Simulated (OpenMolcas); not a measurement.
# A workflow on CH6FNSi (SMILES NC(F)[SiH3]), part 2 of 3

OpenMolcas 26.06. Earlier steps stand in the parts before.

## Step 5: An energy scan at SC-NEVPT2(2,2)/ANO-RCC-VDZP (DKH2, RICD fitting, pt2 variant SC-NEVPT2) (run 4)

File step4.input:

```
* CH6FNSi NEVPT2
>>> COPY $CurrDir/step2.RasOrb $Project.RasOrb
>>> ForEach K in (1, 2, 3, 4, 5, 6, 7, 8, 9)

&GATEWAY
  COORD = $CurrDir/point$K.xyz
  BASIS = ANO-RCC-VDZP
  GROUP = NoSym
  RICD

&SEWARD

&RASSCF
  FILEORB = $Project.RasOrb
  SPIN = 1
  NACTEL = 2 0 0
  INACTIVE = 20
  RAS2 = 2
  ORBLISTING = Nothing

&CASPT2
  SC-NEVPT2
  FROZEN = 8
>>> EndDo
```

Run with:

```sh
$ export MOLCAS_MEM=1860
$ pymolcas step4.input > step4.log
```

Output:

```text
--- Start Module: gateway ---

                                              &GATEWAY

                       available to each process: 1.9 GB of memory, 1 thread

++    Symmetry information:
      ---------------------

                    Character Table for C1

                             E
                    a        1  x, y, xy, Rz, z, xz, Ry, yz, Rx, I
--

++    Basis set information:
      ----------------------

      Basis set label: N.ANO-RCC...3S2P1D.

      Electronic valence basis set:
      ------------------
      Associated Effective Charge   7.000000 au
      Associated Actual Charge      7.000000 au
      Nuclear Model: Point charge

      Shell  nPrim  nBasis  Cartesian Spherical Contaminant
         s      14       3        X
         p       9       2        X
         d       4       1                 X

      Basis set label: C.ANO-RCC...3S2P1D.

      Electronic valence basis set:
      ------------------
      Associated Effective Charge   6.000000 au
      Associated Actual Charge      6.000000 au
      Nuclear Model: Point charge

      Shell  nPrim  nBasis  Cartesian Spherical Contaminant
         s      14       3        X
         p       9       2        X
         d       4       1                 X

      Basis set label: F.ANO-RCC...3S2P1D.

      Electronic valence basis set:
      ------------------
      Associated Effective Charge   9.000000 au
      Associated Actual Charge      9.000000 au
      Nuclear Model: Point charge

      Shell  nPrim  nBasis  Cartesian Spherical Contaminant
         s      14       3        X
         p       9       2        X
         d       4       1                 X

      Basis set label: SI.ANO-RCC...4S3P1D.

      Electronic valence basis set:
      ------------------
      Associated Effective Charge  14.000000 au
      Associated Actual Charge     14.000000 au
      Nuclear Model: Point charge

      Shell  nPrim  nBasis  Cartesian Spherical Contaminant
         s      17       4        X
         p      12       3        X
         d       5       1                 X

      Basis set label: H.ANO-RCC...2S1P.

      Electronic valence basis set:
      ------------------
      Associated Effective Charge   1.000000 au
      Associated Actual Charge      1.000000 au
      Nuclear Model: Point charge

      Shell  nPrim  nBasis  Cartesian Spherical Contaminant
         s       8       2        X
         p       4       1        X
--

++    Molecular structure info:
      -------------------------

                    ************************************************
                    **** Cartesian Coordinates / bohr, angstrom ****
                    ************************************************

     Center  Label                x              y              z                     x              y              z
        1      N1              -1.455066       1.974084      -1.391778             -0.769988       1.044640      -0.736497
        2      C2               0.746087       0.787902      -0.506630              0.394812       0.416940      -0.268097
        3      F3               2.360480      -0.042254      -2.492732              1.249112      -0.022360      -1.319097
[... 6 lines of this table left out ...]
       10      H10              2.293205      -3.566782       2.018800              1.213512      -1.887460       1.068303

                    ***************************************
                    *    InterNuclear Distances / bohr    *
                    ***************************************

               1 N1            2 C2            3 F3            4 SI4           5 H5            6 H6
    1 N1       0.000000
    2 C2       2.652468        0.000000
    3 F3       4.453775        2.690730        0.000000
    4 SI4      5.193392        3.600248        5.100246        0.000000
[... 5 lines of this table left out ...]
   10 H10      7.508847        5.266370        5.725447        2.803427        7.847749        9.057025

               7 H7            8 H8            9 H9           10 H10
    7 H7       0.000000
    8 H8       6.943469        0.000000
    9 H9       5.674731        4.590017        0.000000
   10 H10      5.929406        4.598686        4.592147        0.000000

                    *******************************************
                    *    InterNuclear Distances / angstrom    *
                    *******************************************

               1 N1            2 C2            3 F3            4 SI4           5 H5            6 H6
    1 N1       0.000000
    2 C2       1.403626        0.000000
    3 F3       2.356836        1.423873        0.000000
    4 SI4      2.748225        1.905169        2.698934        0.000000
[... 5 lines of this table left out ...]
   10 H10      3.973511        2.786843        3.029776        1.483510        4.152850        4.792771

               7 H7            8 H8            9 H9           10 H10
    7 H7       0.000000
    8 H8       3.674326        0.000000
    9 H9       3.002938        2.428932        0.000000
   10 H10      3.137707        2.433520        2.430060        0.000000

[... 160 lines left out ...]
                                         RASSCF iterations: Energy and convergence statistics
[... 22 lines left out ...]
      conf/sym  11     Coeff  Weight
[... 24 lines left out ...]
      Final state energy(ies):
[... 88 lines left out ...]
      Spin density orbitals for root   1 are written to the SPDORB.1 file
[... 93 lines left out ...]
      Reference energy:        -484.9926209772
[... 16 lines left out ...]
      Total energy:            -485.5917373183
[... 324 lines left out ...]
      Convergence after 12 iterations
[... 16 lines left out ...]
      Natural orbitals and occupation numbers for root  1
[... 23 lines left out ...]
::    RASSCF root number  1 Total energy:   -485.00431810
[... 97 lines left out ...]
 ###    WARNING: User changed nr of frozen orbitals.                         ###
[... 84 lines left out ...]
      Total energy:            -485.6039941747
[... 15 lines left out ...]
      Reference weight:           0.84272
[... 330 lines left out ...]
      Note: transformation to natural orbitals
[... 12 lines left out ...]
      *                                                    Final results                                                     *
[... 20 lines left out ...]
      Von Neumann Entropy (Root   1) =  0.09655
[... 142 lines left out ...]
      Imaginary shift                            0.00
[... 40 lines left out ...]
      Reference weight:           0.84177
[... 27 lines left out ...]
::    SC-NEVPT2 Root  1     Total energy:   -485.59828358
[... 319 lines left out ...]
      printout of CI-coefficients larger than  0.05 for root  1
[... 12 lines left out ...]
++    Final optimization conditions:
[... 46 lines left out ...]
      Dipole Moment (debye):
[... 131 lines left out ...]
 Compute H0 matrices for state    1
[... 29 lines left out ...]
  FINAL SC-NEVPT2 RESULT:
[... 250 lines left out ...]
      Nuclear repulsion energy =  172.40507682
[... 90 lines left out ...]
      energy=    -484.936249
[... 15 lines left out ...]
      RASSCF energy for state  1                   -484.93624856
[... 97 lines left out ...]
      Natural orbitals for root   1 are written to the RASORB.1 file
[... 92 lines left out ...]
  FINAL PC-NEVPT2 RESULT:
[... 15 lines left out ...]
      Reference energy:        -484.9362485637
[... 313 lines left out ...]
                                         RASSCF iterations: Energy and convergence statistics
[... 22 lines left out ...]
      conf/sym  11     Coeff  Weight
[... 24 lines left out ...]
      Final state energy(ies):
[... 88 lines left out ...]
      Spin density orbitals for root   1 are written to the SPDORB.1 file
[... 93 lines left out ...]
      Reference energy:        -484.8949298462
[... 16 lines left out ...]
      Total energy:            -485.4884519860
[... 320 lines left out ...]
      Convergence after 12 iterations
[... 16 lines left out ...]
      Natural orbitals and occupation numbers for root  1
[... 23 lines left out ...]
::    RASSCF root number  1 Total energy:   -484.86364311
[... 97 lines left out ...]
 ###    WARNING: User changed nr of frozen orbitals.                         ###
[... 84 lines left out ...]
      Total energy:            -485.4513038259
[... 15 lines left out ...]
      Reference weight:           0.84248
[... 326 lines left out ...]
      Note: transformation to natural orbitals
[... 12 lines left out ...]
      *                                                    Final results                                                     *
[... 20 lines left out ...]
      Von Neumann Entropy (Root   1) =  0.89295
[... 142 lines left out ...]
      Imaginary shift                            0.00
[... 40 lines left out ...]
      Reference weight:           0.84426
[... 27 lines left out ...]
::    SC-NEVPT2 Root  1     Total energy:   -485.42938479
[... 315 lines left out ...]
      printout of CI-coefficients larger than  0.05 for root  1
[... 12 lines left out ...]
++    Final optimization conditions:
[... 46 lines left out ...]
      Dipole Moment (debye):
[... 11 lines left out ...]
      LoProp population analysis for root number:  1
      -----------------------------------------------

++    LoProp analysis:
      ----------------

++    Static properties:
      ------------------

      LoProp Charges per center

                   N1       C2       F3       SI4      H5       H6       H7       H8       H9       H10
      Nuclear      7.0000   6.0000   9.0000  14.0000   1.0000   1.0000   1.0000   1.0000   1.0000   1.0000
      Electronic  -7.3017  -5.8999  -9.3925 -13.3576  -1.0010  -0.7768  -0.8974  -1.1201  -1.1269  -1.1260

      Total       -0.3017   0.1001  -0.3925   0.6424  -0.0010   0.2232   0.1026  -0.1201  -0.1269  -0.1260
--

      Natural Bond Order analysis for root number:  1

++    Natural Bond Order analysis
      ---------------------------
      Based on LoProp computed density
      -------------------------------------------------------------------------------------
      Atom A       Atom B       Bond Order
        C2           SI4            0.792
      -------------------------------------------------------------------------------------
      NBO located      1.584 electrons involved in    1 bonds.
      NBO located      0.998 non-bonded electrons on atom N1
      NBO located      0.993 non-bonded electrons on atom C2
      NBO located      1.000 non-bonded electrons on atom F3
      NBO located      1.005 non-bonded electrons on atom F3
      NBO located      0.974 non-bonded electrons on atom SI4
      NBO located      1.001 non-bonded electrons on atom SI4
      NBO located      1.000 non-bonded electrons on atom SI4
      NBO located      1.000 non-bonded electrons on atom SI4
      NBO located      0.999 non-bonded electrons on atom SI4
      The remaining   13.133 electrons are to be considered as diffuse
--

--

      Average orbitals are written to the RASORB file
      Natural orbitals for root   1 are written to the RASORB.1 file
      Spin density orbitals for root   1 are written to the SPDORB.1 file

--- Stop Module: rasscf /rc=_RC_ALL_IS_WELL_ ---
--- Module rasscf spent 3 seconds ---

--- Start Module: caspt2 ---

                                              &CASPT2

                       available to each process: 1.9 GB of memory, 1 thread

 ###############################################################################
 ###    WARNING: User changed nr of frozen orbitals.                         ###
 ###############################################################################

++    Wave function specifications:
      -----------------------------

      Number of closed shell electrons          24
      Number of electrons in active shells       2
      Max number of holes in RAS1 space          0
      Max number of electrons in RAS3 space      0
      Number of inactive orbitals               12
      Number of active orbitals                  2
      Number of secondary orbitals              68
      Spin quantum number                      0.0
      State symmetry                             1
      Number of CSFs                             3
      Number of CASSCF root(s) available         1
      NEVPT2 state passed to geometry opt.       1
      A file JOBMIX will be created
      This is a CASSCF or RASSCF reference function
--

++    Orbital specifications:
      -----------------------

      Symmetry species                           1
                                                 a
      Frozen orbitals                            8
      Inactive orbitals                         12
      Active orbitals                            2
      Secondary orbitals                        68
      Deleted orbitals                           0
      Number of basis functions                 90
--

++    NEVPT2 specifications:
      ----------------------

      Type of calculation                        SS-NEVPT2
      Internal contraction for energies          partially and strongly contracted
                                                 (PC-NEVPT2 and SC-NEVPT2)
      Denominator threshold for SC-NEVPT2        1.00E-09
      Fock operator                              state-specific
      0th-order Hamiltonian                      DYALL
      IPEA shift                                 0.00
      Real shift                                 0.00
      Imaginary shift                            0.00
      The input orbitals will be transformed to quasi-canonical
--

--------------------------------------------------------------------------------
 Estimated memory requirements:
  POLY3 :                   250070
  RHS:                      642872
  SIGMA :                   615976
  PRPCTL:                        0
 Available workspace:    232484812

++ NEVPT2 computation for group   1

********************************************************************************
 Multi-State initialization phase begins for group   1
--------------------------------------------------------------------------------
********************************************************************************
 Compute H0 matrices for state    1
--------------------------------------------------------------------------------
--------------------------------------------------------------------------------
 H0 matrices have been computed.

********************************************************************************
  NEVPT2 EQUATION SOLUTION
--------------------------------------------------------------------------------

  Total nr of NEVPT2 parameters:
   Before reduction:      480680
   After  reduction:      469744

 Variance of |WF0>:       2.2465310809
-----------------------------------------------------------------------------------------------------------------------------

  FINAL PC-NEVPT2 RESULT:

      Reference energy:        -484.8425375444
      E2 (Non-variational):      -0.5795481966
      E2 (Variational):          -0.5795481966
      Total energy:            -485.4220857409
      Residual norm:              0.0000000000
      Reference weight:           0.84517

      Contributions to the PC-NEVPT2 correlation energy
      Active & Virtual Only:         -0.0001039377
      One Inactive Excited:          -0.0502991102
      Two Inactive Excited:          -0.5291451486

  FINAL SC-NEVPT2 RESULT:

      Reference energy:        -484.8425375444
      E2 (Non-variational):      -0.5795147670
      E2 (Variational):          -0.5795147670
      Total energy:            -485.4220523114
      Residual norm:              0.0000000000
      Reference weight:           0.84523

      Contributions to the SC-NEVPT2 correlation energy
      Active & Virtual only:         -0.0001039548
      One Inactive Excited:          -0.0502664220
      Two Inactive Excited:          -0.5291443902

   (Skip denominator check etc. with SC-NEVPT2 wavefunction)

   (Skipping property calculation,
    use PROP keyword to activate)
--

  Total SC-NEVPT2 energies:
::    SC-NEVPT2 Root  1     Total energy:   -485.42205231

  A NEW JOBIPH FILE NAMED 'JOBMIX' IS PREPARED.
********************************************************************************
--- Stop Module: caspt2 /rc=_RC_ALL_IS_WELL_ ---

>>> END FOREACH

.##################.
.# Happy landing! #.
.##################.

    Timing: Wall=67.98 User=62.10 System=5.76
```

Run time: 68 s. Hardware: 1 thread of Arm Neoverse V1, shared host; peak memory 0.086 GiB.

The scan, from its lowest point:

| H5–N1 (Å) | energy (kJ/mol) |
| --- | --- |
| 0.909 | 32.0 |
| 1.010 | 0.0 |
| 1.111 | 14.8 |
| 1.263 | 77.9 |
| 1.465 | 183.7 |
| 1.717 | 303.2 |
| 2.021 | 401.0 |
| 2.425 | 458.3 |
| 3.031 | 477.5 |

(Continued in part 3 of 3.)
